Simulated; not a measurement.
# GaSbTe4: a trial structure relaxed

Where does this trial cell of GaSbTe4 go when cell and atoms are let free?

Method: DFT PBE, scalar-relativistic, plane waves, PAW.

## (1) Starting point

The structure is cubic, space group F-43m (No. 216). Conventional cell: a = 8.770 Å, b = 8.770 Å, c = 8.770 Å, α = 90.00°, β = 90.00°, γ = 90.00°. Ga (site symmetry -43m) is surrounded by 12 Te at 3.64 Å and 4 Sb at 3.80 Å. Sb (site symmetry -43m) is surrounded by 12 Te at 3.63 Å and 4 Ga at 3.80 Å. Around Te (site symmetry 3m) lie 6 Te at 3.08 to 3.12 Å and 3 Sb at 3.63 Å and 3 Ga at 3.64 Å.

As a file:

```cif
data_structure
_symmetry_space_group_name_H-M 'F-43m'
_symmetry_Int_Tables_number 216
_cell_length_a 8.7695
_cell_length_b 8.7695
_cell_length_c 8.7695
_cell_angle_alpha 90.000
_cell_angle_beta 90.000
_cell_angle_gamma 90.000
_cell_volume 674.41
loop_
_atom_site_label
_atom_site_type_symbol
_atom_site_symmetry_multiplicity
_atom_site_Wyckoff_symbol
_atom_site_fract_x
_atom_site_fract_y
_atom_site_fract_z
_atom_site_occupancy
Ga1 Ga 4 a 0.00000 0.00000 0.00000 1
Sb1 Sb 4 c 0.25000 0.25000 0.25000 1
Te1 Te 16 e 0.62408 0.12408 0.12408 1
```

A structure generator made this guess: species swapped into a database cell of TmCdCu4 (F-43m, No. 216), with Ga on the Tm sites, Sb on the Cd sites and Te on the Cu sites. Its size is a rough estimate.

## (2) A first look at the guess

Input file input.yaml:

```yaml
crystal:
  lattice:
    - [0.0, 4.38475299, 4.38475299]
    - [4.38475299, 0.0, 4.38475299]
    - [4.38475299, 4.38475299, 0.0]
  atoms:
    - { symbol: Ga, position: [0.0, 0.0, 0.0] }
    - { symbol: Sb, position: [0.75, 0.75, 0.75] }
    - { symbol: Te, position: [0.37592087, 0.37592087, 0.87223738] }
    - { symbol: Te, position: [0.87223738, 0.37592087, 0.37592087] }
    - { symbol: Te, position: [0.37592087, 0.37592087, 0.37592087] }
    - { symbol: Te, position: [0.37592087, 0.87223738, 0.37592087] }
basis:
  ecutwfc: 420
kpoints:
  mp_grid: { grid: [4, 4, 4] }
hamiltonian:
  xc: pbe
scf:
  occupations: { method: gaussian, width: 0.1 }
  lower_state_search: "off"
output:
  forces: true
  stress: true
  eigenvalues: true
```

The run is started by

```console
$ dft run input.yaml --threads 1 --pin off --max-ram 2560MiB --backend cpu --events-out ev --progress --plain --runs-dir out
```

Standard output, cut to the lines that bear on the results:

```text
Warning: RAYON_NUM_THREADS=1 ignored (pool sized by the plan → 1); use --threads N
[...]
Pseudopotentials: kind: paw
Pseudopotential: Ga, paw, valence charge 13, recommended cutoff 420 eV (normal), Ga.paw
Pseudopotential: Sb, paw, valence charge 15, recommended cutoff 420 eV (normal), Sb.paw
Pseudopotential: Te, paw, valence charge 16, recommended cutoff 420 eV (normal), Te.paw
Functional definition: PBE
[...]
Crystal: 6 atoms, lattice volume = 168.603 Å³
Basis set: ecut = 420 eV, 3287 PW (Γ), exchange–correlation on 90×90×90 points (8 copies of the dense FFT grid, shifted against one another)
Bands: 56, of which v1, the nominal top of the filled ones, is band 46 counted from 1 (45 counted from 0)
Symmetry: 24 space group operations
Space group: F-43m (ITA 216), of the structure as read, at distance tolerance 5.5e-5 Å
k-points: 8 of 64 (time reversal used)
[...]
SCF iter   1: F=—  HF=-38183.791638 eV  |F-HF|=—  |Δ(HF+E_count)|=         —  Δρ=2.78e-3  dr2=3.73e-2  ethr=1.77e-3  ⟨swp⟩=12.8  Hψ=2051  notcnv=0
[...]
SCF iter   7: F=-38183.786051 eV  HF=-38183.786051 eV  |F-HF|=6.57e-9  |Δ(HF+E_count)|=   2.70e-7  Δρ=6.36e-6  dr2=6.37e-8  ethr=1.09e-10  ⟨swp⟩=10.9  Hψ=2373  notcnv=0
[...]
SCF converged after 7 iterations
Free energy (F): -38183.786051 eV
[...]
E sigma→0 (E₀):  -38183.744487 eV
Entropy (-TS):   -0.083127 eV (-13.854 meV/atom)
Fermi energy:    10.652189 eV
[...]
--- Forces (eV/Å), atoms counted from 1 ---
  atom   1  Ga     0.00000000    -0.00000000    -0.00000000
  atom   2  Sb    -0.00000000     0.00000000    -0.00000000
  atom   3  Te     0.15750308     0.15750308    -0.15750308
  atom   4  Te    -0.15750308     0.15750308     0.15750308
  atom   5  Te    -0.15750308    -0.15750308    -0.15750308
  atom   6  Te     0.15750308    -0.15750308     0.15750308
[...]
--- Stress (GPa, compression-positive) ---
        5.237071       0.000000       0.000000
        0.000000       5.237071      -0.000000
        0.000000      -0.000000       5.237071
  P = ⅓ Tr σ = 5.2371 GPa (52.371 kbar)
--- Band table (eV; the first three rows and the last of 8) ---
[...]
```

Run time: 5.3 s. Hardware: 1 thread of Intel Xeon Platinum 8488C (Sapphire Rapids), shared host; peak memory 0.48 GiB.

Read-out: pressure 5.2 GPa, largest force 0.27 eV/Å, gap on this mesh none (metal). A guess like this is first relaxed loosely on the coarse mesh.

## (3) Rough relaxation on the coarse mesh

Edit input.yaml of step 2 so:

```diff
@@ -25 +25,6 @@
   eigenvalues: true
+relax:
+  adjacent_minimum: "off"
+  f_tol: 0.04
+  max_steps: 70
+  cell: { stress_tol: 0.4 }
```

The run is started by

```console
$ dft run input.yaml --threads 1 --pin off --max-ram 2560MiB --backend cpu --events-out ev --progress --plain --runs-dir out
```

Standard output:

```text
Warning: RAYON_NUM_THREADS=1 ignored (pool sized by the plan → 1); use --threads N
Engine: dft, x86_64-unknown-linux-gnu
[... 5 set-up lines as earlier in the session ...]
  parameter kappa = 0.804
  parameter beta = 0.06672455060314922
  exchange = pbe_x(kappa = kappa, mu = beta*pi^2/3)
  correlation = pbe_c(beta = beta)
Crystal: 6 atoms, lattice volume = 168.603 Å³
Basis set: ecut = 420 eV, 3287 PW (Γ), exchange–correlation on 90×90×90 points (8 copies of the dense FFT grid, shifted against one another)
Bands: 56, of which v1, the nominal top of the filled ones, is band 46 counted from 1 (45 counted from 0)
[... 2 set-up lines as earlier in the session ...]
k-points: 8 of 64 (time reversal used)
Non-local potential: Ga, projectors of the file, l = 0: 2, l = 1: 2, l = 2: 3, l = 3: 1
Non-local potential: Sb, projectors of the file, l = 0: 2, l = 1: 2, l = 2: 2, l = 3: 2
Non-local potential: Te, projectors of the file, l = 0: 2, l = 1: 2, l = 2: 2, l = 3: 2
PAW form: soft (Blöchl's): semilocal exchange-correlation on the pseudo side does not see the compensation charge
PAW one-centre angular grid: Ga, 590 points (default); XC on 64 Gauss nodes
PAW one-centre angular grid: Sb, 590 points (default); XC on 64 Gauss nodes
PAW one-centre angular grid: Te, 590 points (default); XC on 64 Gauss nodes
Initial density: superposition of atomic densities (neutral atoms: chi_scale 0, normalization atom), corrected by the library's trained network
Initial wavefunctions: pseudopotential atomic-orbital guess
Functional: x = pbe(κ = 0.804, μ = 0.2195149727645171), c = pbe(β = 0.06672455060314922)
SCF iter   1: F=—  HF=-38183.791637 eV  |F-HF|=—  |Δ(HF+E_count)|=         —  Δρ=2.78e-3  dr2=3.73e-2  ethr=1.77e-3  ⟨swp⟩=12.8  Hψ=2051  notcnv=0
preconditioner: auto → Kerker (q_TF=auto, 2.466 Å⁻¹)  [metal: Δε(μ)=0.007 eV  Ē_g=10.471 eV  σ=0.100 eV  W_gap=0.04  n_scr=50 (ndim 8)  ℏωp=18.5 eV  f_vac=0.000  D(μ)=16.89/eV (n_scr^D=228)]
SCF iter   2: F=—  HF=-38183.786960 eV  |F-HF|=—  |Δ(HF+E_count)|=   4.68e-3  Δρ=1.53e-3  dr2=8.91e-3  ethr=4.06e-5  ⟨swp⟩=2.0  Hψ=585  notcnv=0
SCF iter   3: F=—  HF=-38183.786135 eV  |F-HF|=—  |Δ(HF+E_count)|=   8.26e-4  Δρ=4.89e-4  dr2=8.45e-4  ethr=9.69e-6  ⟨swp⟩=2.0  Hψ=474  notcnv=0
SCF iter   4: F=—  HF=-38183.786072 eV  |F-HF|=—  |Δ(HF+E_count)|=   6.24e-5  Δρ=1.93e-4  dr2=7.82e-5  ethr=9.19e-7  ⟨swp⟩=2.0  Hψ=640  notcnv=0
SCF iter   5: F=—  HF=-38183.786056 eV  |F-HF|=—  |Δ(HF+E_count)|=   1.60e-5  Δρ=8.34e-5  dr2=2.12e-5  ethr=8.49e-8  ⟨swp⟩=2.0  Hψ=560  notcnv=0
SCF iter   6: F=—  HF=-38183.786051 eV  |F-HF|=—  |Δ(HF+E_count)|=   5.39e-6  Δρ=3.80e-5  dr2=3.99e-6  ethr=2.30e-8  ⟨swp⟩=2.0  Hψ=596  notcnv=0
SCF iter   7: F=-38183.786051 eV  HF=-38183.786051 eV  |F-HF|=6.58e-9  |Δ(HF+E_count)|=   2.67e-7  Δρ=6.36e-6  dr2=6.36e-8  ethr=1.09e-10  ⟨swp⟩=10.8  Hψ=2381  notcnv=0
SCF 1 converged in 7 iterations: F = -38183.786051 eV  dr2 = 6.36e-8
relax step   1: F+E_penalty+E_count = -38183.78605060 eV  Δ(F+E_penalty+E_count) = +0.000e0 eV  max|allowed force component| = 1.575e-1 eV/Å  Δτ_max = 0.0000 Å  P = +5.237 GPa  Ω = 168.603 Å³  (7 SCF iters, dr2 threshold 1.00e-7 eV, accepted)
Crystal: 6 atoms, lattice volume = 191.682 Å³
Basis set: ecut = 420 eV, 3719 PW (Γ), exchange–correlation on 90×90×90 points (8 copies of the dense FFT grid, shifted against one another)
Initial density: handed on by an earlier stage of this run
Initial wavefunctions: those handed on with the density
iter 1 solved again at ethr=3.73e-4 eV; its pass at ethr=3.10e-3 eV (dr2=3.43e-1 eV) is discarded
SCF iter   1: F=—  HF=-38184.106530 eV  |F-HF|=—  |Δ(HF+E_count)|=         —  Δρ=5.98e-3  dr2=3.39e-1  ethr=3.73e-4  ⟨swp⟩=1.0  Hψ=2609  notcnv=0
preconditioner: auto → Kerker (q_TF=auto, 2.414 Å⁻¹)  [metal: Δε(μ)=0.008 eV  Ē_g=10.018 eV  σ=0.100 eV  W_gap=0.04  n_scr=58 (ndim 8)  ℏωp=17.4 eV  f_vac=0.000  D(μ)=17.75/eV (n_scr^D=228)]
SCF iter   2: F=—  HF=-38184.065557 eV  |F-HF|=—  |Δ(HF+E_count)|=   4.10e-2  Δρ=2.14e-3  dr2=4.39e-2  ethr=3.69e-4  ⟨swp⟩=1.0  Hψ=448  notcnv=0
SCF iter   3: F=—  HF=-38184.058326 eV  |F-HF|=—  |Δ(HF+E_count)|=   7.23e-3  Δρ=1.20e-3  dr2=1.12e-2  ethr=4.78e-5  ⟨swp⟩=2.0  Hψ=528  notcnv=0
SCF iter   4: F=—  HF=-38184.056673 eV  |F-HF|=—  |Δ(HF+E_count)|=   1.65e-3  Δρ=7.73e-4  dr2=1.56e-3  ethr=1.22e-5  ⟨swp⟩=2.0  Hψ=629  notcnv=0
SCF iter   5: F=—  HF=-38184.055513 eV  |F-HF|=—  |Δ(HF+E_count)|=   1.16e-3  Δρ=1.62e-4  dr2=7.93e-5  ethr=1.70e-6  ⟨swp⟩=2.0  Hψ=570  notcnv=0
SCF iter   6: F=—  HF=-38184.055553 eV  |F-HF|=—  |Δ(HF+E_count)|=   4.07e-5  Δρ=6.92e-5  dr2=9.50e-6  ethr=8.62e-8  ⟨swp⟩=2.0  Hψ=602  notcnv=0
SCF iter   7: F=—  HF=-38184.055557 eV  |F-HF|=—  |Δ(HF+E_count)|=   3.91e-6  Δρ=1.55e-5  dr2=7.60e-7  ethr=1.03e-8  ⟨swp⟩=2.0  Hψ=609  notcnv=0
SCF iter   8: F=-38184.055557 eV  HF=-38184.055557 eV  |F-HF|=2.36e-8  |Δ(HF+E_count)|=   1.98e-8  Δρ=5.86e-6  dr2=1.01e-7  ethr=6.52e-10  ⟨swp⟩=8.8  Hψ=2063  notcnv=0
SCF 2 converged in 8 iterations: F = -38184.055557 eV  dr2 = 1.01e-7
relax step   2: F+E_penalty+E_count = -38184.05555714 eV  Δ(F+E_penalty+E_count) = -2.695e-1 eV  max|allowed force component| = 6.398e-2 eV/Å  Δτ_max = 0.0310 Å  P = -0.720 GPa  Ω = 191.682 Å³  energy of the carried Pulay correction = -4.069e-3 eV  (8 SCF iters, dr2 threshold 6.00e-7 eV, accepted)
Crystal: 6 atoms, lattice volume = 188.582 Å³
Basis set: ecut = 420 eV, 3695 PW (Γ), exchange–correlation on 90×90×90 points (8 copies of the dense FFT grid, shifted against one another)
iter 1 solved again at ethr=5.89e-6 eV; its pass at ethr=3.10e-3 eV (dr2=5.42e-3 eV) is discarded
SCF iter   1: F=—  HF=-38184.068742 eV  |F-HF|=—  |Δ(HF+E_count)|=         —  Δρ=7.50e-4  dr2=5.06e-3  ethr=5.89e-6  ⟨swp⟩=2.0  Hψ=2126  notcnv=0
preconditioner: auto → Kerker (q_TF=auto, 2.421 Å⁻¹)  [metal: Δε(μ)=0.013 eV  Ē_g=10.161 eV  σ=0.100 eV  W_gap=0.08  n_scr=58 (ndim 8)  ℏωp=17.5 eV  f_vac=0.000  D(μ)=17.88/eV (n_scr^D=258)]
SCF iter   2: F=—  HF=-38184.068134 eV  |F-HF|=—  |Δ(HF+E_count)|=   6.08e-4  Δρ=2.80e-4  dr2=6.93e-4  ethr=5.50e-6  ⟨swp⟩=1.0  Hψ=448  notcnv=0
SCF iter   3: F=—  HF=-38184.068022 eV  |F-HF|=—  |Δ(HF+E_count)|=   1.13e-4  Δρ=1.48e-4  dr2=1.68e-4  ethr=7.53e-7  ⟨swp⟩=2.0  Hψ=530  notcnv=0
SCF iter   4: F=—  HF=-38184.068028 eV  |F-HF|=—  |Δ(HF+E_count)|=   6.78e-6  Δρ=9.27e-5  dr2=1.65e-5  ethr=1.82e-7  ⟨swp⟩=2.0  Hψ=618  notcnv=0
SCF iter   5: F=—  HF=-38184.068012 eV  |F-HF|=—  |Δ(HF+E_count)|=   1.59e-5  Δρ=2.09e-5  dr2=1.47e-6  ethr=1.80e-8  ⟨swp⟩=2.1  Hψ=587  notcnv=0
SCF iter   6: F=-38184.068013 eV  HF=-38184.068013 eV  |F-HF|=3.96e-8  |Δ(HF+E_count)|=   7.47e-8  Δρ=8.87e-6  dr2=1.43e-7  ethr=6.52e-10  ⟨swp⟩=8.0  Hψ=1961  notcnv=0
SCF 3 converged in 6 iterations: F = -38184.068013 eV  dr2 = 1.43e-7
relax step   3: F+E_penalty+E_count = -38184.06801258 eV  Δ(F+E_penalty+E_count) = -1.246e-2 eV  max|allowed force component| = 2.383e-2 eV/Å  Δτ_max = 0.0096 Å  P = -0.183 GPa  Ω = 188.582 Å³  energy of the carried Pulay correction = -3.553e-3 eV  (6 SCF iters, dr2 threshold 6.00e-7 eV, accepted)
Initial wavefunctions: pseudopotential atomic-orbital guess (no wavefunctions were taken with the density)
iter 1 solved again at ethr=6.15e-7 eV; its pass at ethr=3.10e-3 eV (dr2=5.66e-4 eV) is discarded
SCF iter   1: F=—  HF=-38184.062860 eV  |F-HF|=—  |Δ(HF+E_count)|=         —  Δρ=6.38e-4  dr2=2.10e-5  ethr=6.15e-7  ⟨swp⟩=3.2  Hψ=3001  notcnv=0
preconditioner: auto → Kerker (q_TF=auto, 2.421 Å⁻¹)  [metal: Δε(μ)=0.012 eV  Ē_g=10.155 eV  σ=0.100 eV  W_gap=0.07  n_scr=58 (ndim 8)  ℏωp=17.5 eV  f_vac=0.000  D(μ)=17.97/eV (n_scr^D=258)]
SCF iter   2: F=—  HF=-38184.068783 eV  |F-HF|=—  |Δ(HF+E_count)|=   5.92e-3  Δρ=3.24e-4  dr2=5.35e-6  ethr=2.28e-8  ⟨swp⟩=2.0  Hψ=620  notcnv=0
SCF iter   3: F=—  HF=-38184.070802 eV  |F-HF|=—  |Δ(HF+E_count)|=   2.02e-3  Δρ=5.00e-5  dr2=3.31e-7  ethr=5.81e-9  ⟨swp⟩=2.0  Hψ=620  notcnv=0
SCF iter   4: F=—  HF=-38184.070846 eV  |F-HF|=—  |Δ(HF+E_count)|=   4.35e-5  Δρ=1.31e-5  dr2=1.75e-7  ethr=3.59e-10  ⟨swp⟩=2.0  Hψ=617  notcnv=0
SCF iter   5: F=—  HF=-38184.070848 eV  |F-HF|=—  |Δ(HF+E_count)|=   2.33e-6  Δρ=3.18e-6  dr2=5.24e-8  ethr=1.90e-10  ⟨swp⟩=2.0  Hψ=508  notcnv=0
SCF iter   6: F=—  HF=-38184.070848 eV  |F-HF|=—  |Δ(HF+E_count)|=   2.67e-8  Δρ=8.52e-7  dr2=5.11e-9  ethr=5.70e-11  ⟨swp⟩=2.0  Hψ=526  notcnv=0
SCF iter   7: F=-38184.070848 eV  HF=-38184.070848 eV  |F-HF|=1.60e-10  |Δ(HF+E_count)|=  7.13e-10  Δρ=2.81e-7  dr2=3.65e-10  ethr=4.17e-12  ⟨swp⟩=6.9  Hψ=1569  notcnv=0
SCF 4 converged in 7 iterations: F = -38184.070848 eV  dr2 = 3.65e-10
relax step   4: F+E_penalty+E_count = -38184.07084802 eV  Δ(F+E_penalty+E_count) = -2.835e-3 eV  max|allowed force component| = 2.380e-2 eV/Å  Δτ_max = 0.0000 Å  P = -0.193 GPa  Ω = 188.582 Å³  stress off target by 1.93e-1 GPa  SCF on the basis re-selected at this cell (its energy is not comparable with the rows above)  (7 SCF iters)
basis re-selected at this cell: Δ(F+E_penalty+E_count) = -2.835e-3 eV, ΔP = -0.010 GPa vs the last step (what re-selecting the basis moved, of the pressure what is left beyond the Pulay correction that the steps carried, after the strain that the cell walked since its last selection, with what the two solves' SCF thresholds leave and, on support functions, any second-order correction that the steps lacked; it is no measure of the basis error at this ecutwfc). This SCF's stress stands 1.93e-1 GPa from its target on what of the cell is left free (relax.cell.stress_tol is 4.00e-1 GPa) and its largest allowed force component is 2.38e-2 eV/Å (relax.f_tol is 4.00e-2 eV/Å): within both
SCF converged after 7 iterations
Free energy (F): -38184.070848 eV
Harris-Foulkes:  -38184.070848 eV  (|F-HF|=1.60e-10)
Internal energy: -38183.981014 eV  (E = F + TS)
E sigma→0 (E₀):  -38184.025931 eV
Entropy (-TS):   -0.089834 eV (-14.972 meV/atom)
Fermi energy:    8.998954 eV
--- Per-component energies (eV) ---
  E_band       = -1285.904976
  E_kinetic    = 1036.468778
  E_local      = -8483.860785  (includes V_loc(G=0)·N_el)
  E_nonlocal   = -461.775570
  E_hartree    = 4798.432057
  E_xc         = -701.769794
  E_vxc        = -565.934308  (∫ρ·V_xc dr)
  E_paw        = -25202.902575  (= ΣΔE_a)
  E_vpaw       = -2407.667349  (= ΣTr[D̂ρ^β])
  E_aug_tail   = -0.000762  (compensation charges beyond the density's cutoff)
  E_ewald      = -9168.572363
  E_smearing   = -0.089834  (= −TS)
  E_closure    = 0.000000  (closes the sum)
  Σ components = -38184.070848   (vs F -38184.070848, Δ=0.00e0)
--- Forces (eV/Å), atoms counted from 1 ---
  atom   1  Ga     0.00000000    -0.00000000     0.00000000
  atom   2  Sb    -0.00000000     0.00000000    -0.00000000
  atom   3  Te    -0.02380164    -0.02380164     0.02380164
  atom   4  Te     0.02380164    -0.02380164    -0.02380164
  atom   5  Te     0.02380164     0.02380164     0.02380164
  atom   6  Te    -0.02380164     0.02380164    -0.02380164
  max |Σ_I F_I| component: 9.37e-17 eV/Å
--- Stress (GPa, compression-positive) ---
       -0.192542       0.000000       0.000000
        0.000000      -0.192542       0.000000
        0.000000       0.000000      -0.192542
  P = ⅓ Tr σ = -0.1925 GPa (-1.925 kbar)
--- Band table (eV; the first three rows and the last of 8) ---
  k-point 0: bands = ["-28.5404", "-28.5096", "-28.5096", "-28.5096", "-28.4969", "-28.4969", "-28.4718", "-28.4718", "-28.4718", "-28.4429", "-28.4429", "-28.4429", "-28.3986", "-28.3986", "-28.3986", "-28.3920", "-28.3920", "-28.3824", "-28.3824", "-28.3824", "-20.0905", "-20.0905", "-20.0905", "-20.0898", "-20.0898", "-6.2441", "-6.2441", "-6.2441", "-6.2438", "-6.2438", "-4.6583", "-1.4160", "-1.4160", "-1.4160", "0.5278", "2.0767", "4.1280", "4.1280", "4.1280", "4.1688", "5.6531", "5.6531", "7.8035", "7.8035", "7.8035", "10.2308", "10.2308", "10.2308", "10.5104", "10.5104", "10.5104", "13.0177", "13.0177", "13.0177", "13.7851", "15.0636"]
  k-point 1: bands = ["-28.5355", "-28.5077", "-28.5066", "-28.5066", "-28.4923", "-28.4923", "-28.4785", "-28.4720", "-28.4720", "-28.4490", "-28.4490", "-28.4429", "-28.3986", "-28.3972", "-28.3972", "-28.3923", "-28.3923", "-28.3848", "-28.3848", "-28.3824", "-20.0904", "-20.0904", "-20.0904", "-20.0898", "-20.0898", "-6.2443", "-6.2441", "-6.2441", "-6.2438", "-6.2438", "-4.4326", "-2.1204", "-1.4578", "-1.4578", "0.4425", "2.7606", "3.7384", "4.3786", "4.3786", "5.2344", "5.5990", "5.5990", "8.2375", "8.4658", "8.4658", "9.0023", "9.0023", "9.4172", "10.2637", "10.6757", "10.6757", "11.3247", "12.5676", "12.5676", "14.5627", "15.6063"]
  k-point 2: bands = ["-28.5302", "-28.5049", "-28.5049", "-28.5027", "-28.4888", "-28.4826", "-28.4826", "-28.4733", "-28.4733", "-28.4580", "-28.4580", "-28.4429", "-28.3986", "-28.3952", "-28.3952", "-28.3922", "-28.3922", "-28.3881", "-28.3881", "-28.3824", "-20.0904", "-20.0904", "-20.0904", "-20.0898", "-20.0898", "-6.2445", "-6.2443", "-6.2443", "-6.2436", "-6.2436", "-4.0678", "-2.8376", "-1.4977", "-1.4977", "0.3652", "2.9971", "4.1005", "4.4580", "4.4580", "6.4818", "6.4818", "6.7528", "7.0006", "7.0006", "7.3906", "8.5799", "9.5597", "9.5597", "10.2975", "11.1529", "11.1529", "11.2199", "11.7764", "11.7764", "13.8740", "14.9784"]
  k-point 7: bands = ["-28.5183", "-28.5165", "-28.4980", "-28.4972", "-28.4887", "-28.4871", "-28.4789", "-28.4781", "-28.4653", "-28.4636", "-28.4545", "-28.4544", "-28.3969", "-28.3967", "-28.3934", "-28.3930", "-28.3907", "-28.3901", "-28.3865", "-28.3865", "-20.0904", "-20.0904", "-20.0904", "-20.0898", "-20.0898", "-6.2447", "-6.2446", "-6.2439", "-6.2438", "-6.2435", "-3.5026", "-3.4157", "-1.7005", "-1.6375", "0.3465", "3.1054", "4.3581", "4.4542", "6.0783", "6.4640", "6.5240", "6.6147", "6.6182", "6.6969", "8.3815", "8.7359", "9.2281", "9.6219", "9.7532", "9.7785", "9.8478", "10.9263", "11.4891", "11.7723", "14.9888", "14.9930"]
--- Relaxed structure (3 steps of the walk, 3 accepted, 1 SCFs on fresh bases) ---
  F+E_penalty+E_count = -38184.07084802 eV   max|allowed force component| = 2.380e-2 eV/Å   (the final SCF, on the basis selected at the relaxed cell)
  cell:  # Å, volume = 188.5821 Å³
    - [-9.311792390116693e-33, 4.55152350064417, 4.55152350064417]
    - [4.55152350064417, -7.732227059919057e-33, 4.55152350064417]
    - [4.55152350064417, 4.55152350064417, -6.165400159803664e-33]
  atoms:
    - { symbol: Ga, position: [3.0414713306578203e-17, 3.01509624590492e-17, 3.0052055891225816e-17] }
    - { symbol: Sb, position: [0.7500000000000002, 0.7500000000000002, 0.7500000000000002] }
    - { symbol: Te, position: [0.37451415138798716, 0.37451415138798716, 0.8764575458360394] }
    - { symbol: Te, position: [0.8764575458360394, 0.37451415138798716, 0.37451415138798716] }
    - { symbol: Te, position: [0.37451415138798716, 0.37451415138798716, 0.37451415138798716] }
    - { symbol: Te, position: [0.37451415138798716, 0.8764575458360394, 0.37451415138798716] }
```

It took 32 s on 1 thread of Intel Xeon Platinum 8488C (Sapphire Rapids), shared host; peak memory 0.53 GiB.

Step by step:

| step | E - E(step 1) (eV/cell) | largest force component (eV/Å) | pressure (GPa) | volume (Å³) |
| --- | --- | --- | --- | --- |
| 1 | 0.0000 | 0.1575 | 5.24 | 168.60 |
| 2 | -0.2695 | 0.0640 | -0.72 | 191.68 |
| 3 | -0.2820 | 0.0238 | -0.18 | 188.58 |
| 4 | -0.2848 | 0.0238 | -0.19 | 188.58 |

Step 1 is the start. Step 4 repeats the geometry before it on a plane-wave basis chosen anew for that cell, so its energy need not be comparable with the rows above.

Lengths and angles in the start's conventional setting:

|  | before | after | change |
| --- | --- | --- | --- |
| a (Å) | 8.770 | 9.103 | +3.8 % |
| b (Å) | 8.770 | 9.103 | +3.8 % |
| c (Å) | 8.770 | 9.103 | +3.8 % |
| volume (Å³/atom) | 28.10 | 31.43 | +11.8 % |
| shortest distance (Å) | 3.078 | 3.206 | +4.2 % |
| space group (0.01 Å) | F-43m | F-43m | same |

The run keeps the 24 symmetry operations of the start, so it could not have lowered the symmetry.

[end of part 1 of 2]
